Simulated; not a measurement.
# FeSi (Pm-3m): seeking the equilibrium cell

Where does the pressure of FeSi (Pm-3m) vanish?

Method: DFT r²SCAN, scalar-relativistic, plane waves, PAW.

## (1) The starting structure

Symmetry: Pm-3m, No. 221, cubic system. Conventional cell: a = 2.747 Å, b = 2.747 Å, c = 2.747 Å, α = 90.00°, β = 90.00°, γ = 90.00°. Fe (site symmetry m-3m) is surrounded by 8 Si at 2.38 Å. Around Si (site symmetry m-3m) lie 8 Fe at 2.38 Å.

Coordinates:

```cif
data_structure
_symmetry_space_group_name_H-M 'P 1'
_symmetry_Int_Tables_number 1
_cell_length_a 2.7472
_cell_length_b 2.7472
_cell_length_c 2.7472
_cell_angle_alpha 90.000
_cell_angle_beta 90.000
_cell_angle_gamma 90.000
_cell_volume 20.73
loop_
_atom_site_label
_atom_site_type_symbol
_atom_site_fract_x
_atom_site_fract_y
_atom_site_fract_z
_atom_site_occupancy
Fe1 Fe 0.00000 0.00000 0.00000 1
Si1 Si 0.50000 0.50000 0.50000 1
```

The moments start at Fe 2.50 μB.

## (2) First run, at the start cell

Contents of input.yaml:

```yaml
crystal:
  lattice:
    - [2.74717146, 0.0, 0.0]
    - [0.0, 2.74717146, 0.0]
    - [0.0, 0.0, 2.74717146]
  atoms:
    - { symbol: Fe, position: [0.0, 0.0, 0.0], spin: 2.5 }
    - { symbol: Si, position: [0.5, 0.5, 0.5] }
basis:
  ecutwfc: 420
  ecutrho_ratio: 4
kpoints:
  mp_grid: { grid: [8, 8, 8] }
hamiltonian:
  xc: pbe
scf:
  occupations: { method: gaussian, width: 0.05 }
output:
  forces: true
  stress: true
  eigenvalues: true
  populations: true
magnetization:
  spin_polarized: true
```

Run with:

```bash
> dft run input.yaml --threads 2 --pin off --max-ram 5120MiB --backend cpu --events-out ev --progress --plain --runs-dir out
```

The program printed, cut to the lines that bear on the results:

```text
Warning: RAYON_NUM_THREADS=2 ignored (pool sized by the plan → 2); use --threads N
[...]
Pseudopotentials: kind: paw
Pseudopotential: Fe, paw, valence charge 16, recommended cutoff 420 eV (normal), Fe.paw
Pseudopotential: Si, paw, valence charge 4, recommended cutoff 420 eV (normal), Si.paw
Functional definition: PBE
[...]
Crystal: 2 atoms, lattice volume = 20.733 Å³
Basis set: ecut = 420 eV, 437 PW (Γ), exchange–correlation on 40×40×40 points (8 copies of the dense FFT grid, shifted against one another)
Bands: 16, of which v1, the nominal top of the filled ones, is band 10 counted from 1 (9 counted from 0)
Symmetry: 48 space group operations
Space group: Pm-3m (ITA 221), of the structure as read, at distance tolerance 2.7e-5 Å
Magnetic group: BNS 221.92 (UNI 1594), of the structure as read, at distance tolerance 2.7e-5 Å
k-points: 35 of 512
[...]
Starting moments: Σ|m| = 2.5 μB on 1 of 2 sites
[...]
SCF iter   1: F=—  HF=-5117.616846 eV  |F-HF|=—  |Δ(HF+E_count)|=         —  Δρ=2.66e-1 (↑2.66e-1 ↓1.32e-1)  dr2=3.13e0  dr2_m=7.25e0  M=0.065 μB ∫|m|=0.180 μB  β_m=0.30  ethr=3.10e-3  ⟨swp⟩=4.5  Hψ=5297  notcnv=0
[...]
SCF iter  12: F=-5117.256743 eV  HF=-5117.256743 eV  |F-HF|=1.24e-10  |Δ(HF+E_count)|=  1.34e-10  Δρ=5.59e-7 (↑5.59e-7 ↓3.23e-7)  dr2=1.36e-10  dr2_m=4.55e-12  M=0.059 μB ∫|m|=0.083 μB  ethr=4.41e-12  ⟨swp⟩=5.9  Hψ=4205  notcnv=0
[...]
SCF converged after 12 iterations
Magnetization: 0.0586 μB (10.0293 up, 9.9707 down)
Absolute magnetization: 0.0829 μB (∫|ρ↑−ρ↓|, with the PAW one-centre terms)
Spin contamination: 0.0038 ħ² per cell (⟨S²⟩ above its minimum at these occupations)
Per-site moments (μB) at R_I (Å): [(0.07006516253840252, 0.9813871125760293), (-0.0042229324453463175, 0.9813871125760293)]
Free energy (F): -5117.256743 eV
[...]
E sigma→0 (E₀):  -5117.256043 eV
Entropy (-TS):   -0.001399 eV (-0.700 meV/atom)
Fermi energy:    18.671656 eV
[...]
--- Forces (eV/Å), atoms counted from 1 ---
  atom   1  Fe    -0.00000000    -0.00000000    -0.00000000
  atom   2  Si     0.00000000    -0.00000000    -0.00000000
[...]
--- Stress (GPa, compression-positive) ---
        3.351830       0.000000       0.000000
        0.000000       3.351830       0.000000
        0.000000       0.000000       3.351830
  P = ⅓ Tr σ = 3.3518 GPa (33.518 kbar)
--- Band table (eV; the first three rows and the last of 70) ---
  k-point 0 ↑: bands = ["-68.5969", "-34.6613", "-34.6613", "-34.6613", "4.1772", "14.6676", "14.6676", "17.7304", "17.7304", "17.7304", "21.8795", "21.8795", "21.8795", "26.6810", "26.6810", "32.0097"]
[...]
--- Löwdin populations: 2 sites ---
  site symbol       q [e]    m [muB]
     0     Fe     15.8446     0.0700
     1     Si      3.8791    -0.0078
  spilling = 0.013815 (of n_electrons = 20.000000)
```

Wall time 1.8 s (2 threads of Arm Neoverse V1, shared host); peak memory 0.3 GiB.

This gives: volume 10.366 Å³/atom, pressure 3.35 GPa, metallic, moments in the atoms' spheres Fe 0.07 μB.

## (3) Volume adjusted, run 2

Edit input.yaml of step 2 so:

```diff
@@ -2,7 +2,7 @@
   lattice:
-    - [2.74717146, 0.0, 0.0]
-    - [0.0, 2.74717146, 0.0]
-    - [0.0, 0.0, 2.74717146]
+    - [2.7674832476, 0.0, 0.0]
+    - [0.0, 2.7674832476, 0.0]
+    - [0.0, 0.0, 2.7674832476]
   atoms:
-    - { symbol: Fe, position: [0.0, 0.0, 0.0], spin: 2.5 }
+    - { symbol: Fe, position: [0.0, 0.0, 0.0], spin: 0.08 }
     - { symbol: Si, position: [0.5, 0.5, 0.5] }
```

Run with:

```bash
> dft run input.yaml --threads 2 --pin off --max-ram 5120MiB --backend cpu --events-out ev --progress --plain --runs-dir out
```

The program printed, cut to the lines that bear on the results:

```text
Warning: RAYON_NUM_THREADS=2 ignored (pool sized by the plan → 2); use --threads N
[...]
[... 4 set-up lines as earlier in the session ...]
[...]
Crystal: 2 atoms, lattice volume = 21.196 Å³
Basis set: ecut = 420 eV, 437 PW (Γ), exchange–correlation on 40×40×40 points (8 copies of the dense FFT grid, shifted against one another)
Bands: 15, of which v1, the nominal top of the filled ones, is band 10 counted from 1 (9 counted from 0)
[... 1 set-up line as earlier in the session ...]
Space group: Pm-3m (ITA 221), of the structure as read, at distance tolerance 2.8e-5 Å
Magnetic group: BNS 221.92 (UNI 1594), of the structure as read, at distance tolerance 2.8e-5 Å
k-points: 35 of 512
[...]
Starting moments: Σ|m| = 0.08 μB on 1 of 2 sites
[...]
Per-site moments (μB) at R_I (Å): [(0.040402816109317924, 0.988643203749902), (-0.00328810791170587, 0.988643203749902)]
Free energy (F): -5117.259433 eV
[...]
E sigma→0 (E₀):  -5117.258767 eV
Entropy (-TS):   -0.001331 eV (-0.666 meV/atom)
Fermi energy:    18.165901 eV
[...]
--- Forces (eV/Å), atoms counted from 1 ---
  atom   1  Fe    -0.00000000    -0.00000000    -0.00000000
  atom   2  Si     0.00000000    -0.00000000     0.00000000
[...]
--- Stress (GPa, compression-positive) ---
       -1.346857       0.000000       0.000000
        0.000000      -1.346857       0.000000
        0.000000       0.000000      -1.346857
  P = ⅓ Tr σ = -1.3469 GPa (-13.469 kbar)
--- Band table (eV; the first three rows and the last of 70) ---
  k-point 0 ↑: bands = ["-69.0409", "-35.1057", "-35.1057", "-35.1057", "3.9026", "14.3310", "14.3310", "17.2781", "17.2781", "17.2781", "21.3393", "21.3393", "21.3393", "26.1468", "26.1468"]
[...]
--- Löwdin populations: 2 sites ---
  site symbol       q [e]    m [muB]
     0     Fe     15.8277     0.0405
     1     Si      3.9004    -0.0058
  spilling = 0.013598 (of n_electrons = 20.000000)
```

Run time: 2.1 s. Hardware: 2 threads of Arm Neoverse V1, shared host; peak memory 0.3 GiB.


## (4) Volume adjusted, run 3

Edit input.yaml of step 3 so:

```diff
@@ -2,7 +2,7 @@
   lattice:
-    - [2.7674832476, 0.0, 0.0]
-    - [0.0, 2.7674832476, 0.0]
-    - [0.0, 0.0, 2.7674832476]
+    - [2.7614359394, 0.0, 0.0]
+    - [0.0, 2.7614359394, 0.0]
+    - [0.0, 0.0, 2.7614359394]
   atoms:
-    - { symbol: Fe, position: [0.0, 0.0, 0.0], spin: 0.08 }
+    - { symbol: Fe, position: [0.0, 0.0, 0.0], spin: 0.05 }
     - { symbol: Si, position: [0.5, 0.5, 0.5] }
```

Run with:

```bash
> dft run input.yaml --threads 2 --pin off --max-ram 5120MiB --backend cpu --events-out ev --progress --plain --runs-dir out
```

The program printed, cut to the lines that bear on the results:

```text
Warning: RAYON_NUM_THREADS=2 ignored (pool sized by the plan → 2); use --threads N
[...]
[... 4 set-up lines as earlier in the session ...]
[...]
Crystal: 2 atoms, lattice volume = 21.057 Å³
Basis set: ecut = 420 eV, 437 PW (Γ), exchange–correlation on 40×40×40 points (8 copies of the dense FFT grid, shifted against one another)
Bands: 15, of which v1, the nominal top of the filled ones, is band 10 counted from 1 (9 counted from 0)
[... 2 set-up lines as earlier in the session ...]
Magnetic group: BNS 221.92 (UNI 1594), of the structure as read, at distance tolerance 2.8e-5 Å
k-points: 35 of 512
[...]
Starting moments: Σ|m| = 0.05 μB on 1 of 2 sites
[...]
Per-site moments (μB) at R_I (Å): [(0.05021466407752426, 0.9864828907080452), (-0.0036212057787461155, 0.9864828907080452)]
Free energy (F): -5117.260040 eV
[...]
E sigma→0 (E₀):  -5117.259317 eV
Entropy (-TS):   -0.001446 eV (-0.723 meV/atom)
Fermi energy:    18.314747 eV
[...]
--- Forces (eV/Å), atoms counted from 1 ---
  atom   1  Fe    -0.00000000    -0.00000000    -0.00000000
  atom   2  Si     0.00000000     0.00000000    -0.00000000
[...]
--- Stress (GPa, compression-positive) ---
       -0.023739       0.000000       0.000000
        0.000000      -0.023739       0.000000
        0.000000       0.000000      -0.023739
  P = ⅓ Tr σ = -0.0237 GPa (-0.237 kbar)
--- Band table (eV; the first three rows and the last of 70) ---
  k-point 0 ↑: bands = ["-68.9099", "-34.9746", "-34.9746", "-34.9746", "3.9834", "14.4302", "14.4302", "17.4118", "17.4118", "17.4118", "21.4984", "21.4984", "21.4984", "26.3042", "26.3042"]
[...]
--- Löwdin populations: 2 sites ---
  site symbol       q [e]    m [muB]
     0     Fe     15.8327     0.0503
     1     Si      3.8939    -0.0066
  spilling = 0.013670 (of n_electrons = 20.000000)
```

Run time: 1.9 s. Hardware: 2 threads of Arm Neoverse V1, shared host; peak memory 0.3 GiB.

This gives: volume 10.529 Å³/atom, pressure -0.02 GPa, metallic, moments in the atoms' spheres Fe 0.05 μB.

## (5) Another level, run 4

Edit input.yaml of step 4 so:

```diff
@@ -6,11 +6,11 @@
   atoms:
-    - { symbol: Fe, position: [0.0, 0.0, 0.0], spin: 0.05 }
+    - { symbol: Fe, position: [0.0, 0.0, 0.0], spin: 2.5 }
     - { symbol: Si, position: [0.5, 0.5, 0.5] }
 basis:
-  ecutwfc: 420
+  ecutwfc: 500
   ecutrho_ratio: 4
 kpoints:
-  mp_grid: { grid: [8, 8, 8] }
+  mp_grid: { grid: [16, 16, 16] }
 hamiltonian:
-  xc: pbe
+  xc: r2scan
 scf:
```

Run with:

```bash
> dft run input.yaml --threads 2 --pin off --max-ram 5120MiB --backend cpu --events-out ev --progress --plain --runs-dir out
```

The program printed, cut to the lines that bear on the results:

```text
Warning: RAYON_NUM_THREADS=2 ignored (pool sized by the plan → 2); use --threads N
[...]
[... 1 set-up line as earlier in the session ...]
Pseudopotential: Fe, paw, valence charge 16, recommended cutoff 500 eV (meta_gga), Fe.paw
Pseudopotential: Si, paw, valence charge 4, recommended cutoff 500 eV (meta_gga), Si.paw
Functional definition: r2SCAN
[...]
Crystal: 2 atoms, lattice volume = 21.057 Å³
Basis set: ecut = 500 eV, 515 PW (Γ), exchange–correlation on 96×96×96 points (64 copies of the dense FFT grid, shifted against one another)
Bands: 16, of which v1, the nominal top of the filled ones, is band 10 counted from 1 (9 counted from 0)
[... 2 set-up lines as earlier in the session ...]
Magnetic group: BNS 221.92 (UNI 1594), of the structure as read, at distance tolerance 2.8e-5 Å
k-points: 165 of 4096
[...]
Starting moments: Σ|m| = 2.5 μB on 1 of 2 sites
[...]
WARN: the starting moments were not kept: the SCF closed with an absolute magnetisation of 2.5e-6 μB, where they sum to 2.5 μB in size (1 site). That is at most 0.1 of that sum. Measured as dr2_m measures the in/out step, that magnetisation stands 3.8e-12 eV from none, at or under the [...]
Spin contamination: 0.0000 ħ² per cell (⟨S²⟩ above its minimum at these occupations)
Per-site moments (μB) at R_I (Å): [(1.107166814685047e-6, 0.9864828907080452), (-5.421027416164644e-7, 0.9864828907080452)]
Free energy (F): -5125.475057 eV
[...]
E sigma→0 (E₀):  -5125.474953 eV
Entropy (-TS):   -0.000207 eV (-0.104 meV/atom)
Fermi energy:    18.261186 eV
[...]
--- Forces (eV/Å), atoms counted from 1 ---
  atom   1  Fe    -0.00000000     0.00000000     0.00000000
  atom   2  Si     0.00000000     0.00000000    -0.00000000
[...]
--- Stress (GPa, compression-positive) ---
       -9.221460       0.000000      -0.000000
        0.000000      -9.221460       0.000000
        0.000000       0.000000      -9.221460
  P = ⅓ Tr σ = -9.2215 GPa (-92.215 kbar)
--- Band table (eV; the first three rows and the last of 330) ---
  k-point 0 ↑: bands = ["-72.2611", "-36.9681", "-36.9681", "-36.9681", "3.1250", "14.3308", "14.3308", "17.1854", "17.1854", "17.1854", "21.6516", "21.6516", "21.6516", "26.5563", "26.5563", "32.4735"]
[...]
--- Löwdin populations: 2 sites ---
  site symbol       q [e]    m [muB]
     0     Fe     15.8235     0.0000
     1     Si      3.8774    -0.0000
  spilling = 0.014956 (of n_electrons = 20.000000)
```

It took 19 s on 2 threads of Arm Neoverse V1, shared host; peak memory 0.48 GiB.

This gives: volume 10.529 Å³/atom, pressure -9.22 GPa, no gap, no moment left.

## (6) Volume adjusted, run 5

Edit input.yaml of step 5 so:

```diff
@@ -2,7 +2,7 @@
   lattice:
-    - [2.7614359394, 0.0, 0.0]
-    - [0.0, 2.7614359394, 0.0]
-    - [0.0, 0.0, 2.7614359394]
+    - [2.7036473165, 0.0, 0.0]
+    - [0.0, 2.7036473165, 0.0]
+    - [0.0, 0.0, 2.7036473165]
   atoms:
-    - { symbol: Fe, position: [0.0, 0.0, 0.0], spin: 2.5 }
+    - { symbol: Fe, position: [0.0, 0.0, 0.0], spin: 0.05 }
     - { symbol: Si, position: [0.5, 0.5, 0.5] }
```

Run with:

```bash
> dft run input.yaml --threads 2 --pin off --max-ram 5120MiB --backend cpu --events-out ev --progress --plain --runs-dir out
```

The program printed, cut to the lines that bear on the results:

```text
Warning: RAYON_NUM_THREADS=2 ignored (pool sized by the plan → 2); use --threads N
[...]
[... 4 set-up lines as earlier in the session ...]
[...]
Crystal: 2 atoms, lattice volume = 19.763 Å³
Basis set: ecut = 500 eV, 485 PW (Γ), exchange–correlation on 80×80×80 points (64 copies of the dense FFT grid, shifted against one another)
Bands: 15, of which v1, the nominal top of the filled ones, is band 10 counted from 1 (9 counted from 0)
[... 2 set-up lines as earlier in the session ...]
Magnetic group: BNS 221.92 (UNI 1594), of the structure as read, at distance tolerance 2.7e-5 Å
k-points: 165 of 4096
[...]
Starting moments: Σ|m| = 0.05 μB on 1 of 2 sites
[...]
WARN: the starting moments were not kept: the SCF closed with an absolute magnetisation of 2.4e-5 μB, where they sum to 0.05 μB in size (1 site). That is at most 0.1 of that sum. Measured as dr2_m measures the in/out step, that magnetisation stands 7.0e-10 eV from none, at or under the [...]
Absolute magnetization: 0.0000 μB (∫|ρ↑−ρ↓|, with the PAW one-centre terms)
Spin contamination: 0.0000 ħ² per cell (⟨S²⟩ above its minimum at these occupations)
Per-site moments (μB) at R_I (Å): [(-1.761474375311167e-5, 0.9658387443220834), (1.9133295136670297e-6, 0.9658387443220834)]
Free energy (F): -5125.486171 eV
[...]
E sigma→0 (E₀):  -5125.485813 eV
Entropy (-TS):   -0.000716 eV (-0.358 meV/atom)
Fermi energy:    19.803900 eV
[...]
--- Forces (eV/Å), atoms counted from 1 ---
  atom   1  Fe    -0.00000000     0.00000000     0.00000000
  atom   2  Si     0.00000000    -0.00000000     0.00000000
[...]
--- Stress (GPa, compression-positive) ---
        7.300718      -0.000000       0.000000
        0.000000       7.300718       0.000000
        0.000000       0.000000       7.300718
  P = ⅓ Tr σ = 7.3007 GPa (73.007 kbar)
--- Band table (eV; the first three rows and the last of 330) ---
  k-point 0 ↑: bands = ["-70.9705", "-35.6758", "-35.6758", "-35.6758", "3.9287", "15.3025", "15.3025", "18.4840", "18.4840", "18.4840", "23.2664", "23.2664", "23.2664", "28.1552", "28.1552"]
[...]
--- Löwdin populations: 2 sites ---
  site symbol       q [e]    m [muB]
     0     Fe     15.8645    -0.0000
     1     Si      3.8260     0.0000
  spilling = 0.015472 (of n_electrons = 20.000000)
```

Run time: 39 s. Hardware: 2 threads of Arm Neoverse V1, shared host; peak memory 0.44 GiB.

Result: volume 9.881 Å³/atom, pressure 7.30 GPa, no gap, no moment left.

## (7) Next volume, run 6

Edit input.yaml of step 6 so:

```diff
@@ -2,5 +2,5 @@
   lattice:
-    - [2.7036473165, 0.0, 0.0]
-    - [0.0, 2.7036473165, 0.0]
-    - [0.0, 0.0, 2.7036473165]
+    - [2.7270295647, 0.0, 0.0]
+    - [0.0, 2.7270295647, 0.0]
+    - [0.0, 0.0, 2.7270295647]
   atoms:
```

Run with:

```bash
> dft run input.yaml --threads 2 --pin off --max-ram 5120MiB --backend cpu --events-out ev --progress --plain --runs-dir out
```

The program printed, cut to the lines that bear on the results:

```text
Warning: RAYON_NUM_THREADS=2 ignored (pool sized by the plan → 2); use --threads N
[...]
[... 4 set-up lines as earlier in the session ...]
[...]
Crystal: 2 atoms, lattice volume = 20.280 Å³
Basis set: ecut = 500 eV, 485 PW (Γ), exchange–correlation on 80×80×80 points (64 copies of the dense FFT grid, shifted against one another)
Bands: 15, of which v1, the nominal top of the filled ones, is band 10 counted from 1 (9 counted from 0)
[... 2 set-up lines as earlier in the session ...]
Magnetic group: BNS 221.92 (UNI 1594), of the structure as read, at distance tolerance 2.7e-5 Å
k-points: 165 of 4096
[...]
Starting moments: Σ|m| = 0.05 μB on 1 of 2 sites
[...]
WARN: the starting moments were not kept: the SCF closed with an absolute magnetisation of 2.1e-5 μB, where they sum to 0.05 μB in size (1 site). That is at most 0.1 of that sum. Measured as dr2_m measures the in/out step, that magnetisation stands 4.8e-10 eV from none, at or under the [...]
Absolute magnetization: 0.0000 μB (∫|ρ↑−ρ↓|, with the PAW one-centre terms)
Spin contamination: 0.0000 ħ² per cell (⟨S²⟩ above its minimum at these occupations)
Per-site moments (μB) at R_I (Å): [(1.4004805353825837e-5, 0.9741917129593355), (-1.969037686547178e-6, 0.9741917129593355)]
Free energy (F): -5125.497956 eV
[...]
E sigma→0 (E₀):  -5125.497773 eV
Entropy (-TS):   -0.000366 eV (-0.183 meV/atom)
Fermi energy:    19.208993 eV
[...]
--- Forces (eV/Å), atoms counted from 1 ---
  atom   1  Fe    -0.00000000    -0.00000000    -0.00000000
  atom   2  Si     0.00000000     0.00000000     0.00000000
[...]
--- Stress (GPa, compression-positive) ---
        0.036397       0.000000       0.000000
        0.000000       0.036397       0.000000
        0.000000       0.000000       0.036397
  P = ⅓ Tr σ = 0.0364 GPa (0.364 kbar)
--- Band table (eV; the first three rows and the last of 330) ---
  k-point 0 ↑: bands = ["-71.5053", "-36.2115", "-36.2115", "-36.2115", "3.5942", "14.9013", "14.9013", "17.9456", "17.9456", "17.9456", "22.5975", "22.5975", "22.5975", "27.4935", "27.4935"]
[...]
--- Löwdin populations: 2 sites ---
  site symbol       q [e]    m [muB]
     0     Fe     15.8473     0.0000
     1     Si      3.8473    -0.0000
  spilling = 0.015267 (of n_electrons = 20.000000)
```

Run time: 14 s. Hardware: 2 threads of Arm Neoverse V1, shared host; peak memory 0.44 GiB.

Read off: volume 10.140 Å³/atom, pressure 0.04 GPa, metallic, no moment left.

## (8) The runs together

```
run  functional  volume (Å³/atom)  pressure (GPa)  energy from the first of its functional (meV/atom)    k mesh
  1         PBE            10.366            3.35                                                 0.0     8×8×8
  2         PBE            10.598           -1.35                                                -1.4     8×8×8
  3         PBE            10.529           -0.02                                                -1.6     8×8×8
  4      r2SCAN            10.529           -9.22                                                 0.0  16×16×16
  5      r2SCAN             9.881            7.30                                                -5.4  16×16×16
  6      r2SCAN            10.140            0.04                                               -11.4  16×16×16
```

The functional changes along the chain: a cheaper one finds the volume first.

## (9) Summary of results

```
         quantity                                                                      value
           volume                                                             10.140 Å³/atom
         pressure                                                                   0.04 GPa
conventional cell  a = 2.727 Å, b = 2.727 Å, c = 2.727 Å, α = 90.00°, β = 90.00°, γ = 90.00°
  gap on the mesh                                                               none (metal)
```

What this shows: The volume went from 10.37 to 10.14 Å³/atom (-2.2 %), where 0.04 GPa is left. A run loses the moments it was seeded with; other starts can end magnetic.
